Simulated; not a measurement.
# AcSb (PtS type): from the first guess to the electronic structure

Task: find the zero-pressure cell of AcSb (PtS type) and describe its electrons. The cell was built by placing the elements on the sites of a structure type; the runs don't test whether it is the stable form.

Computed with an electronic-structure code (DFT PBE, scalar-relativistic, plane waves, PAW, unless a step's input says otherwise).

1 further run of the same task is left out (it didn't finish).

**1. The system as given**

It takes space group P4_2/mmc (No. 131, tetragonal). The conventional cell has a = 5.753 Å, b = 5.753 Å, c = 7.163 Å, α = 90.00°, β = 90.00°, γ = 90.00°. Around Ac (site symmetry mmm) lie 4 Sb at 3.39 Å. Sb (site symmetry -4m2) has 4 Ac at 3.39 Å and 2 Sb at 3.58 Å as nearest neighbours.

Structure file:

```
CELL_PARAMETERS angstrom
5.75327 0.00000 0.00000
0.00000 5.75327 0.00000
0.00000 0.00000 7.16284
ATOMIC_POSITIONS crystal
Ac 0.00000 0.50000 0.00000
Ac 0.50000 0.00000 0.50000
Sb 0.00000 0.00000 0.25000
Sb 0.00000 0.00000 0.75000
```

**2. At the starting volume (PBE, 4×4×4 mesh)**

Input file input.yaml:

```yaml
crystal:
  lattice:
    - [5.753271302, 0.0, 0.0]
    - [0.0, 5.753271302, 0.0]
    - [0.0, 0.0, 7.1628362536]
  atoms:
    - { symbol: Ac, position: [0.0, 0.5, 0.0] }
    - { symbol: Ac, position: [0.5, 0.0, 0.5] }
    - { symbol: Sb, position: [0.0, 0.0, 0.25] }
    - { symbol: Sb, position: [0.0, 0.0, 0.75] }
basis:
  ecutwfc: 600
  ecutrho_ratio: 5
kpoints:
  mp_grid: { grid: [4, 4, 4] }
hamiltonian:
  xc: pbe
scf:
  occupations: { method: gaussian, width: 0.05 }
output:
  forces: true
  stress: true
  eigenvalues: true
```

Started as:

```sh
$ dft run input.yaml --threads 2 --pin off --max-ram 3072MiB --backend cpu --events-out ev --progress --plain --runs-dir out
```

The program printed (excerpt; [...] marks lines left out):

```text
Warning: RAYON_NUM_THREADS=2 ignored (pool sized by the plan → 2); use --threads N
[...]
Pseudopotentials: kind: paw
Pseudopotential: Ac, paw, valence charge 21, recommended cutoff 590 eV (normal), Ac.paw
Pseudopotential: Sb, paw, valence charge 15, recommended cutoff 420 eV (normal), Sb.paw
Functional definition: PBE
[...]
Crystal: 4 atoms, lattice volume = 237.091 Å³
Basis set: ecut = 600 eV, 7929 PW (Γ), exchange–correlation on 108×108×128 points (8 copies of the dense FFT grid, shifted against one another)
Bands: 44, of which v1, the nominal top of the filled ones, is band 36 counted from 1 (35 counted from 0)
Symmetry: 16 space group operations
[...]
SCF converged after 9 iterations
Free energy (F): -45039.186150 eV
[...]
E sigma→0 (E₀):  -45039.184066 eV
Entropy (-TS):   -0.004169 eV (-1.042 meV/atom)
Fermi energy:    6.454856 eV
[...]
--- Forces (eV/Å), atoms counted from 1 ---
  atom   1  Ac     0.00000000     0.00000000     0.00000000
  atom   2  Ac     0.00000000     0.00000000     0.00000000
  atom   3  Sb    -0.00000000     0.00000000     0.00000000
  atom   4  Sb    -0.00000000     0.00000000     0.00000000
[...]
--- Stress (GPa, compression-positive) ---
       -2.095349       0.000000       0.000000
        0.000000      -2.095349       0.000000
        0.000000       0.000000      -3.068480
  P = ⅓ Tr σ = -2.4197 GPa (-24.197 kbar)
--- Band table (eV; the first three rows and the last of 18) ---
[...]
```

It took 9.4 s on 2 threads of Intel Xeon Platinum 8488C (Sapphire Rapids), shared host; peak memory 1.1 GiB.

Result: volume 59.273 Å³/atom, pressure -2.42 GPa, a metal on this mesh.

**3. Shape and atoms relaxed at this volume (PBE, 4×4×4 mesh)**

input.yaml: that of step 2 with these lines changed.

```diff
@@ -23 +23,5 @@
   eigenvalues: true
+relax:
+  f_tol: 0.04
+  max_steps: 40
+  cell: { stress_tol: 0.4, fix: [volume] }
```

Started as:

```sh
$ dft run input.yaml --threads 2 --pin off --max-ram 3072MiB --backend cpu --events-out ev --progress --plain --runs-dir out
```

The program printed:

```text
Warning: RAYON_NUM_THREADS=2 ignored (pool sized by the plan → 2); use --threads N
Engine: dft, x86_64-unknown-linux-gnu
[... 4 set-up lines as earlier in the session ...]
  parameter kappa = 0.804
  parameter beta = 0.06672455060314922
  exchange = pbe_x(kappa = kappa, mu = beta*pi^2/3)
  correlation = pbe_c(beta = beta)
Crystal: 4 atoms, lattice volume = 237.091 Å³
Basis set: ecut = 600 eV, 7929 PW (Γ), exchange–correlation on 108×108×128 points (8 copies of the dense FFT grid, shifted against one another)
Bands: 44, of which v1, the nominal top of the filled ones, is band 36 counted from 1 (35 counted from 0)
[... 1 set-up line as earlier in the session ...]
Space group: P42/mmc (ITA 131), of the structure as read, at distance tolerance 6.2e-5 Å
k-points: 18 of 64
Non-local potential: Ac, projectors of the file, l = 0: 3, l = 1: 3, l = 2: 3, l = 3: 3
Non-local potential: Sb, projectors of the file, l = 0: 2, l = 1: 2, l = 2: 2, l = 3: 2
PAW form: soft (Blöchl's): semilocal exchange-correlation on the pseudo side does not see the compensation charge
PAW one-centre angular grid: Ac, 590 points (default); XC on 64 Gauss nodes
PAW one-centre angular grid: Sb, 590 points (default); XC on 64 Gauss nodes
Initial density: superposition of atomic densities (chi_scale 0.1, normalization cell, long waves kept (reshape's long-wave potential 0.00 eV rms))
Initial wavefunctions: pseudopotential atomic-orbital guess
Functional: x = pbe(κ = 0.804, μ = 0.2195149727645171), c = pbe(β = 0.06672455060314922)
SCF iter   1: F=—  HF=-45040.584107 eV  |F-HF|=—  |Δ(HF+E_count)|=         —  Δρ=3.10e-2  dr2=4.06e0  ethr=3.10e-3  ⟨swp⟩=15.4  Hψ=4337  notcnv=0
preconditioner: auto → LDOS  [metal: Δε(μ)=0.017 eV  Ē_g=4.442 eV  σ=0.050 eV  W_gap=0.18  n_scr=40 (ndim 8)  ℏωp=9.6 eV  f_vac=0.121  D(μ)=3.39/eV (n_scr^D=18)  β→1.0]
SCF iter   2: F=—  HF=-45039.923406 eV  |F-HF|=—  |Δ(HF+E_count)|=   6.61e-1  Δρ=2.39e-2  dr2=2.75e0  ethr=3.10e-3  ⟨swp⟩=4.9  Hψ=2181  notcnv=0  defer=35
SCF iter   3: F=—  HF=-45039.168950 eV  |F-HF|=—  |Δ(HF+E_count)|=   7.54e-1  Δρ=3.06e-3  dr2=2.22e-2  ethr=3.10e-3  ⟨swp⟩=3.6  Hψ=1579  notcnv=0  defer=32
SCF iter   4: F=—  HF=-45039.185713 eV  |F-HF|=—  |Δ(HF+E_count)|=   1.68e-2  Δρ=1.15e-3  dr2=4.75e-3  ethr=3.08e-5  ⟨swp⟩=3.0  Hψ=1444  notcnv=0  defer=31
SCF iter   5: F=—  HF=-45039.186056 eV  |F-HF|=—  |Δ(HF+E_count)|=   3.43e-4  Δρ=3.33e-4  dr2=3.04e-4  ethr=6.59e-6  ⟨swp⟩=2.3  Hψ=1345  notcnv=0  defer=31
SCF iter   6: F=—  HF=-45039.186210 eV  |F-HF|=—  |Δ(HF+E_count)|=   1.54e-4  Δρ=1.45e-4  dr2=4.83e-5  ethr=4.22e-7  ⟨swp⟩=2.5  Hψ=1494  notcnv=0  defer=31
SCF iter   7: F=—  HF=-45039.186147 eV  |F-HF|=—  |Δ(HF+E_count)|=   6.29e-5  Δρ=3.82e-5  dr2=7.97e-6  ethr=6.71e-8  ⟨swp⟩=2.0  Hψ=1430  notcnv=0  defer=31
SCF iter   8: F=—  HF=-45039.186150 eV  |F-HF|=—  |Δ(HF+E_count)|=   2.62e-6  Δρ=1.02e-5  dr2=6.12e-7  ethr=1.11e-8  ⟨swp⟩=2.0  Hψ=1018  notcnv=0  defer=31
SCF iter   9: F=-45039.186150 eV  HF=-45039.186150 eV  |F-HF|=1.36e-8  |Δ(HF+E_count)|=  7.49e-10  Δρ=1.86e-6  dr2=3.07e-8  ethr=1.39e-10  ⟨swp⟩=17.2  Hψ=4864  notcnv=0
SCF 1 converged in 9 iterations: F = -45039.186150 eV  dr2 = 3.07e-8
relax step   1: F+E_penalty+E_count = -45039.18614990 eV  Δ(F+E_penalty+E_count) = +0.000e0 eV  max|allowed force component| = 4.337e-19 eV/Å  Δτ_max = 0.0000 Å  P = -2.420 GPa  Ω = 237.091 Å³  fix = [volume]  reactions: volume -2.420 GPa  (9 SCF iters, dr2 threshold 1.00e-7 eV, accepted)
[... 12 lines left out ...]
relax step   2: F+E_penalty+E_count = -45039.20986120 eV  Δ(F+E_penalty+E_count) = -2.371e-2 eV  max|allowed force component| = 4.337e-19 eV/Å  Δτ_max = 0.0000 Å  P = -2.455 GPa  Ω = 237.091 Å³  energy of the carried Pulay correction = +2.701e-8 eV  fix = [volume]  reactions: volume -2.455 GPa  (6 SCF iters, dr2 threshold 4.00e-7 eV, accepted)
[... 11 lines left out ...]
relax step   3: F+E_penalty+E_count = -45039.22339404 eV  Δ(F+E_penalty+E_count) = -1.353e-2 eV  max|allowed force component| = 1.041e-17 eV/Å  Δτ_max = 0.0000 Å  P = -2.508 GPa  Ω = 237.091 Å³  energy of the carried Pulay correction = +1.111e-7 eV  fix = [volume]  reactions: volume -2.508 GPa  (7 SCF iters, dr2 threshold 4.00e-7 eV, accepted)
[... 10 lines left out ...]
relax step   4: F+E_penalty+E_count = -45039.23443569 eV  Δ(F+E_penalty+E_count) = -1.104e-2 eV  max|allowed force component| = 6.939e-18 eV/Å  Δτ_max = 0.0000 Å  P = -2.481 GPa  Ω = 237.091 Å³  energy of the carried Pulay correction = +7.230e-8 eV  fix = [volume]  reactions: volume -2.481 GPa  (6 SCF iters, dr2 threshold 4.00e-7 eV, accepted)
[... 9 lines left out ...]
relax step   5: F+E_penalty+E_count = -45039.23445453 eV  Δ(F+E_penalty+E_count) = -1.885e-5 eV  max|allowed force component| = 8.674e-18 eV/Å  Δτ_max = 0.0000 Å  P = -2.481 GPa  Ω = 237.091 Å³  fix = [volume]  reactions: volume -2.481 GPa  stress off target by 1.17e-1 GPa on what of the cell is left free  SCF on the basis re-selected at this cell (its energy is not comparable with the rows above)  (5 SCF iters)
basis re-selected at this cell: Δ(F+E_penalty+E_count) = -1.885e-5 eV, ΔP = +0.000 GPa vs the last step (what re-selecting the basis moved, of the pressure what is left beyond the Pulay correction that the steps carried, after the strain that the cell walked since its last selection, with what the two solves' SCF thresholds leave and, on support functions, any second-order correction that the steps lacked; it is no measure of the basis error at this ecutwfc). This SCF's stress stands 1.17e-1 GPa from its target on what of the cell is left free (relax.cell.stress_tol is 4.00e-1 GPa) and its largest allowed force component is 8.67e-18 eV/Å (relax.f_tol is 4.00e-2 eV/Å): within both
SCF converged after 5 iterations
Free energy (F): -45039.234455 eV
Harris-Foulkes:  -45039.234454 eV  (|F-HF|=5.65e-8)
Internal energy: -45039.228632 eV  (E = F + TS)
E sigma→0 (E₀):  -45039.231543 eV
Entropy (-TS):   -0.005823 eV (-1.456 meV/atom)
Fermi energy:    6.456227 eV
--- Per-component energies (eV) ---
  E_band       = -2023.083626
  E_kinetic    = 1197.307388
  E_local      = -13054.202926  (includes V_loc(G=0)·N_el)
  E_nonlocal   = 1985.671079
  E_hartree    = 5171.918750
  E_xc         = -1507.060155
  E_vxc        = -629.805085  (∫ρ·V_xc dr)
  E_paw        = -32454.098235  (= ΣΔE_a)
  E_vpaw       = -1865.890074  (= ΣTr[D̂ρ^β])
  E_aug_tail   = 0.001334  (compensation charges beyond the density's cutoff)
  E_ewald      = -6378.765867
  E_smearing   = -0.005823  (= −TS)
  E_closure    = 0.000000  (closes the sum)
  Σ components = -45039.234455   (vs F -45039.234455, Δ=0.00e0)
--- Forces (eV/Å), atoms counted from 1 ---
  atom   1  Ac     0.00000000     0.00000000     0.00000000
  atom   2  Ac     0.00000000     0.00000000     0.00000000
  atom   3  Sb    -0.00000000     0.00000000     0.00000000
  atom   4  Sb     0.00000000     0.00000000     0.00000000
  max |Σ_I F_I| component: 2.08e-17 eV/Å
--- Stress (GPa, compression-positive) ---
       -2.422427      -0.000000       0.000000
       -0.000000      -2.422427       0.000000
        0.000000       0.000000      -2.597258
  P = ⅓ Tr σ = -2.4807 GPa (-24.807 kbar)
--- Band table (eV; the first three rows and the last of 18) ---
  k-point 0: bands = ["-69.5898", "-69.5898", "-69.5885", "-69.5885", "-69.5443", "-69.5443", "-69.5013", "-69.5013", "-69.4995", "-69.4995", "-30.2361", "-30.2347", "-22.0354", "-21.9927", "-21.9927", "-21.9755", "-21.9741", "-21.9741", "-21.8842", "-21.8841", "-21.8730", "-21.8714", "-9.9303", "-9.9303", "-9.9295", "-9.8483", "-9.7840", "-9.7840", "-3.2186", "-1.2498", "2.4613", "4.5164", "4.5164", "4.9410", "4.9410", "5.0165", "6.7887", "7.3743", "8.1287", "8.1762", "8.4175", "8.4175", "8.6364", "8.6544"]
[... 3 lines left out ...]
--- Relaxed structure (4 steps of the walk, 4 accepted, 1 SCFs on fresh bases) ---
  F+E_penalty+E_count = -45039.23445453 eV   max|allowed force component| = 8.674e-18 eV/Å   (the final SCF, on the basis selected at the relaxed cell)
  cell:  # Å, volume = 237.0908 Å³
    - [5.875356810111572, 7.161056286438827e-34, 0.0]
    - [7.161056286438827e-34, 5.875356810111572, 0.0]
    - [0.0, 0.0, 6.868252272480506]
  atoms:
    - { symbol: Ac, position: [1.307632414071956e-37, 0.5, -6.72195299529315e-36] }
    - { symbol: Ac, position: [0.5, 2.2965293674411545e-36, 0.5] }
    - { symbol: Sb, position: [2.2229750474149082e-36, -7.110251064807374e-37, 0.25] }
    - { symbol: Sb, position: [2.2229750474149082e-36, -7.110251064807374e-37, 0.75] }
```

Wall time 48 s (2 threads of Intel Xeon Platinum 8488C (Sapphire Rapids), shared host); peak memory 1.2 GiB.

How the relaxation went:

| step | energy from step 1 (meV/atom) | largest force component (eV/Å) | pressure (GPa) | volume (Å³/atom) |
| --- | --- | --- | --- | --- |
| 1 | 0.0 | 0.000 | -2.42 | 59.273 |
| 2 | -5.9 | 0.000 | -2.46 | 59.273 |
| 3 | -9.3 | 0.000 | -2.51 | 59.273 |
| 4 | -12.1 | 0.000 | -2.48 | 59.273 |
| 5 | -12.1 | 0.000 | -2.48 | 59.273 |

Step 1 is the start. Step 5 repeats the geometry before it on a plane-wave basis chosen anew for the final cell, which leaves the energy as it was. The run keeps the 16 symmetry operations that it found, so it can't reach a distortion that breaks them.

This gives: volume 59.273 Å³/atom, pressure -2.48 GPa, metallic.

**4. Volume 58.292 Å³/atom, shape and atoms relaxed (PBE, 4×4×4 mesh)**

input.yaml: that of step 3 with these lines changed.

```diff
@@ -2,5 +2,5 @@
   lattice:
-    - [5.753271302, 0.0, 0.0]
-    - [0.0, 5.753271302, 0.0]
-    - [0.0, 0.0, 7.1628362536]
+    - [5.8427876658, 0.0, 0.0]
+    - [0.0, 5.8427876658, 0.0]
+    - [0.0, 0.0, 6.8301791636]
   atoms:
@@ -24,4 +24,4 @@
 relax:
-  f_tol: 0.04
+  f_tol: 0.01
   max_steps: 40
-  cell: { stress_tol: 0.4, fix: [volume] }
+  cell: { stress_tol: 0.1, fix: [volume] }
```

Started as:

```sh
$ dft run input.yaml --threads 2 --pin off --max-ram 3072MiB --backend cpu --events-out ev --progress --plain --runs-dir out
```

The program printed:

```text
Warning: RAYON_NUM_THREADS=2 ignored (pool sized by the plan → 2); use --threads N
[... 9 set-up lines as earlier in the session ...]
Crystal: 4 atoms, lattice volume = 233.170 Å³
Basis set: ecut = 600 eV, 7767 PW (Γ), exchange–correlation on 108×108×128 points (8 copies of the dense FFT grid, shifted against one another)
Bands: 44, of which v1, the nominal top of the filled ones, is band 36 counted from 1 (35 counted from 0)
[... 2 set-up lines as earlier in the session ...]
k-points: 18 of 64
[... 8 set-up lines as earlier in the session ...]
SCF iter   1: F=—  HF=-45040.709690 eV  |F-HF|=—  |Δ(HF+E_count)|=         —  Δρ=3.15e-2  dr2=4.18e0  ethr=3.10e-3  ⟨swp⟩=16.1  Hψ=4379  notcnv=0
preconditioner: auto → LDOS  [metal: Δε(μ)=0.027 eV  Ē_g=4.468 eV  σ=0.050 eV  W_gap=0.30  n_scr=40 (ndim 8)  ℏωp=9.7 eV  f_vac=0.121  D(μ)=3.86/eV (n_scr^D=18)  β→1.0]
SCF iter   2: F=—  HF=-45040.562030 eV  |F-HF|=—  |Δ(HF+E_count)|=   1.48e-1  Δρ=2.88e-2  dr2=4.72e0  ethr=3.10e-3  ⟨swp⟩=5.7  Hψ=2150  notcnv=0  defer=40
SCF iter   3: F=—  HF=-45039.285184 eV  |F-HF|=—  |Δ(HF+E_count)|=    1.28e0  Δρ=4.19e-3  dr2=9.77e-2  ethr=3.10e-3  ⟨swp⟩=4.4  Hψ=1747  notcnv=0  defer=35
SCF iter   4: F=—  HF=-45039.293330 eV  |F-HF|=—  |Δ(HF+E_count)|=   8.15e-3  Δρ=1.79e-3  dr2=1.19e-2  ethr=1.36e-4  ⟨swp⟩=3.8  Hψ=1338  notcnv=0  defer=37
SCF iter   5: F=—  HF=-45039.291323 eV  |F-HF|=—  |Δ(HF+E_count)|=   2.01e-3  Δρ=5.69e-4  dr2=1.62e-3  ethr=1.65e-5  ⟨swp⟩=2.3  Hψ=1290  notcnv=0  defer=37
SCF iter   6: F=—  HF=-45039.291156 eV  |F-HF|=—  |Δ(HF+E_count)|=   1.67e-4  Δρ=2.11e-4  dr2=1.74e-4  ethr=2.24e-6  ⟨swp⟩=2.2  Hψ=1204  notcnv=0  defer=37
SCF iter   7: F=—  HF=-45039.291141 eV  |F-HF|=—  |Δ(HF+E_count)|=   1.48e-5  Δρ=7.99e-5  dr2=4.44e-5  ethr=2.42e-7  ⟨swp⟩=2.1  Hψ=1196  notcnv=0  defer=37
SCF iter   8: F=—  HF=-45039.291220 eV  |F-HF|=—  |Δ(HF+E_count)|=   7.86e-5  Δρ=2.59e-5  dr2=6.90e-6  ethr=6.17e-8  ⟨swp⟩=2.0  Hψ=874  notcnv=0  defer=37
SCF iter   9: F=—  HF=-45039.291218 eV  |F-HF|=—  |Δ(HF+E_count)|=   1.40e-6  Δρ=9.89e-6  dr2=2.87e-7  ethr=9.59e-9  ⟨swp⟩=2.0  Hψ=1009  notcnv=0  defer=37
SCF iter  10: F=-45039.291218 eV  HF=-45039.291218 eV  |F-HF|=1.53e-9  |Δ(HF+E_count)|=   6.98e-8  Δρ=2.50e-6  dr2=2.27e-8  ethr=1.39e-10  ⟨swp⟩=17.4  Hψ=4983  notcnv=0
SCF 1 converged in 10 iterations: F = -45039.291218 eV  dr2 = 2.27e-8
relax step   1: F+E_penalty+E_count = -45039.29121826 eV  Δ(F+E_penalty+E_count) = +0.000e0 eV  max|allowed force component| = 8.674e-18 eV/Å  Δτ_max = 0.0000 Å  P = -2.153 GPa  Ω = 233.170 Å³  fix = [volume]  reactions: volume -2.153 GPa  (10 SCF iters, dr2 threshold 1.00e-7 eV, accepted)
[... 11 lines left out ...]
relax step   2: F+E_penalty+E_count = -45039.29181564 eV  Δ(F+E_penalty+E_count) = -5.974e-4 eV  max|allowed force component| = 4.250e-17 eV/Å  Δτ_max = 0.0000 Å  P = -2.156 GPa  Ω = 233.170 Å³  energy of the carried Pulay correction = +4.069e-9 eV  fix = [volume]  reactions: volume -2.156 GPa  (6 SCF iters, dr2 threshold 4.26e-8 eV, accepted)
[... 10 lines left out ...]
relax step   3: F+E_penalty+E_count = -45039.29181597 eV  Δ(F+E_penalty+E_count) = -3.322e-7 eV  max|allowed force component| = 4.250e-17 eV/Å  Δτ_max = 0.0000 Å  P = -2.156 GPa  Ω = 233.170 Å³  fix = [volume]  reactions: volume -2.156 GPa  stress off target by 4.99e-2 GPa on what of the cell is left free  SCF on the basis re-selected at this cell (its energy is not comparable with the rows above)  (5 SCF iters)
basis re-selected at this cell: Δ(F+E_penalty+E_count) = -3.322e-7 eV, ΔP = -0.000 GPa vs the last step (what re-selecting the basis moved, of the pressure what is left beyond the Pulay correction that the steps carried, after the strain that the cell walked since its last selection, with what the two solves' SCF thresholds leave and, on support functions, any second-order correction that the steps lacked; it is no measure of the basis error at this ecutwfc). This SCF's stress stands 4.99e-2 GPa from its target on what of the cell is left free (relax.cell.stress_tol is 1.00e-1 GPa) and its largest allowed force component is 4.25e-17 eV/Å (relax.f_tol is 1.00e-2 eV/Å): within both
SCF converged after 5 iterations
Free energy (F): -45039.291816 eV
Harris-Foulkes:  -45039.291816 eV  (|F-HF|=1.46e-11)
Internal energy: -45039.285455 eV  (E = F + TS)
E sigma→0 (E₀):  -45039.288636 eV
Entropy (-TS):   -0.006361 eV (-1.590 meV/atom)
Fermi energy:    6.604835 eV
--- Per-component energies (eV) ---
  E_band       = -2010.575172
  E_kinetic    = 1198.241543
  E_local      = -13000.362998  (includes V_loc(G=0)·N_el)
  E_nonlocal   = 1985.855352
  E_hartree    = 5151.048121
  E_xc         = -1507.487920
  E_vxc        = -630.387987  (∫ρ·V_xc dr)
  E_paw        = -32454.187546  (= ΣΔE_a)
  E_vpaw       = -1866.018467  (= ΣTr[D̂ρ^β])
  E_aug_tail   = 0.001341  (compensation charges beyond the density's cutoff)
  E_ewald      = -6412.393348
  E_smearing   = -0.006361  (= −TS)
  E_closure    = 0.000000  (closes the sum)
  Σ components = -45039.291816   (vs F -45039.291816, Δ=0.00e0)
--- Forces (eV/Å), atoms counted from 1 ---
  atom   1  Ac    -0.00000000    -0.00000000    -0.00000000
  atom   2  Ac     0.00000000     0.00000000     0.00000000
  atom   3  Sb     0.00000000    -0.00000000    -0.00000000
  atom   4  Sb    -0.00000000     0.00000000     0.00000000
  max |Σ_I F_I| component: 1.39e-17 eV/Å
--- Stress (GPa, compression-positive) ---
       -2.131128       0.000000       0.000000
        0.000000      -2.131128       0.000000
        0.000000       0.000000      -2.205935
  P = ⅓ Tr σ = -2.1561 GPa (-21.561 kbar)
--- Band table (eV; the first three rows and the last of 18) ---
  k-point 0: bands = ["-69.3836", "-69.3836", "-69.3827", "-69.3827", "-69.3384", "-69.3384", "-69.2949", "-69.2949", "-69.2931", "-69.2931", "-30.0364", "-30.0349", "-21.8814", "-21.8371", "-21.8371", "-21.8165", "-21.8165", "-21.8158", "-21.7283", "-21.7282", "-21.7166", "-21.7148", "-9.7415", "-9.7365", "-9.7365", "-9.6540", "-9.5990", "-9.5990", "-3.1255", "-1.0677", "2.5501", "4.6535", "4.6535", "5.0828", "5.0828", "5.1486", "6.9375", "7.5212", "8.3444", "8.3575", "8.6082", "8.6082", "8.8271", "8.8867"]
[... 3 lines left out ...]
--- Relaxed structure (2 steps of the walk, 2 accepted, 1 SCFs on fresh bases) ---
  F+E_penalty+E_count = -45039.29181597 eV   max|allowed force component| = 4.250e-17 eV/Å   (the final SCF, on the basis selected at the relaxed cell)
  cell:  # Å, volume = 233.1698 Å³
    - [5.851633599179958, -5.141963853919279e-35, 6.855951805225704e-35]
    - [-5.141963853919279e-35, 5.851633599179958, 9.141269073634272e-35]
    - [8.01456117270809e-35, 1.0686081563610785e-34, 6.809544364514123]
  atoms:
    - { symbol: Ac, position: [-1.4936141033476649e-35, 0.5, -2.2029184491545312e-37] }
    - { symbol: Ac, position: [0.5, -5.922952478792464e-36, 0.49999999999999994] }
    - { symbol: Sb, position: [1.442110168749469e-35, 3.347755748882697e-36, 0.24999999999999997] }
    - { symbol: Sb, position: [9.785747573657113e-36, 3.347755748882699e-36, 0.7499999999999999] }
```

Wall time 30 s (2 threads of Intel Xeon Platinum 8488C (Sapphire Rapids), shared host); peak memory 1.1 GiB.

Relaxation path:

| step | energy from step 1 (meV/atom) | largest force component (eV/Å) | pressure (GPa) | volume (Å³/atom) |
| --- | --- | --- | --- | --- |
| 1 | 0.0 | 0.000 | -2.15 | 58.292 |
| 2 | -0.1 | 0.000 | -2.16 | 58.292 |
| 3 | -0.1 | 0.000 | -2.16 | 58.292 |

Step 1 is the start. Step 3 repeats the geometry before it on a plane-wave basis chosen anew for the final cell, which leaves the energy as it was. The run keeps the 16 symmetry operations that it found, so it can't reach a distortion that breaks them.

This gives: volume 58.292 Å³/atom, pressure -2.16 GPa, no gap.

[end of part 1 of 3]
